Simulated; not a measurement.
# HgI3: a trial structure relaxed

Aim: relax HgI3 from this start, Cu3Au (L1_2) type (Pm-3m, No. 221), and see where it ends.

Computed with an electronic-structure code (DFT PBE, scalar-relativistic, plane waves, PAW, unless a step's input says otherwise).

## 1. Starting point

It takes space group Pm-3m (No. 221, cubic). The conventional cell has a = 5.548 Å, b = 5.548 Å, c = 5.548 Å, α = 90.00°, β = 90.00°, γ = 90.00°. Around Hg (site symmetry m-3m) lie 12 I at 3.92 Å. I (site symmetry 4/mmm) is surrounded by 4 Hg at 3.92 Å and 8 I at 3.92 Å.

Structure file:

```cif
data_structure
_symmetry_space_group_name_H-M 'Pm-3m'
_symmetry_Int_Tables_number 221
_cell_length_a 5.5481
_cell_length_b 5.5481
_cell_length_c 5.5481
_cell_angle_alpha 90.000
_cell_angle_beta 90.000
_cell_angle_gamma 90.000
_cell_volume 170.78
loop_
_atom_site_label
_atom_site_type_symbol
_atom_site_symmetry_multiplicity
_atom_site_Wyckoff_symbol
_atom_site_fract_x
_atom_site_fract_y
_atom_site_fract_z
_atom_site_occupancy
Hg1 Hg 1 a 0.00000 0.00000 0.00000 1
I1 I 3 c 0.00000 0.50000 0.50000 1
```

## 2. Probe: one point at the start

File input.yaml:

```yaml
crystal:
  lattice:
    - [5.5480861153, 0.0, 0.0]
    - [0.0, 5.5480861153, 0.0]
    - [0.0, 0.0, 5.5480861153]
  atoms:
    - { symbol: Hg, position: [0.0, 0.0, 0.0] }
    - { symbol: I, position: [0.0, 0.5, 0.5] }
    - { symbol: I, position: [0.5, 0.0, 0.5] }
    - { symbol: I, position: [0.5, 0.5, 0.0] }
basis:
  ecutwfc: 420
kpoints:
  mp_grid: { grid: [4, 4, 4] }
hamiltonian:
  xc: pbe
scf:
  occupations: { method: gaussian, width: 0.1 }
  lower_state_search: "off"
output:
  forces: true
  stress: true
  eigenvalues: true
```

Launch:

```console
dft run input.yaml --threads 1 --pin off --max-ram 2560MiB --backend cpu --events-out ev --progress --plain --runs-dir out
```

The program printed (excerpt; [...] marks lines left out):

```text
[...]
SCF converged after 7 iterations
Free energy (F): -36350.371541 eV
[...]
E sigma→0 (E₀):  -36350.342505 eV
Entropy (-TS):   -0.058073 eV (-14.518 meV/atom)
Fermi energy:    4.644962 eV
[...]
--- Forces (eV/Å), atoms counted from 1 ---
  atom   1  Hg    -0.00000000    -0.00000000    -0.00000000
  atom   2  I      0.00000000     0.00000000    -0.00000000
  atom   3  I      0.00000000    -0.00000000     0.00000000
  atom   4  I      0.00000000    -0.00000000    -0.00000000
[...]
--- Stress (GPa, compression-positive) ---
       -2.002723      -0.000000       0.000000
        0.000000      -2.002723      -0.000000
        0.000000      -0.000000      -2.002723
  P = ⅓ Tr σ = -2.0027 GPa (-20.027 kbar)
--- Band table (eV; the first three rows and the last of 10) ---
[...]
```

Wall time 7.2 s (1 thread of Arm Neoverse N1, shared host); peak memory 0.4 GiB.

From the probe: pressure -2.0 GPa, largest force 0.00 eV/Å, gap on this mesh none (metal). The gap decides the next run's mesh: 8×8×8 points.

(Continued in part 2 of 3.)
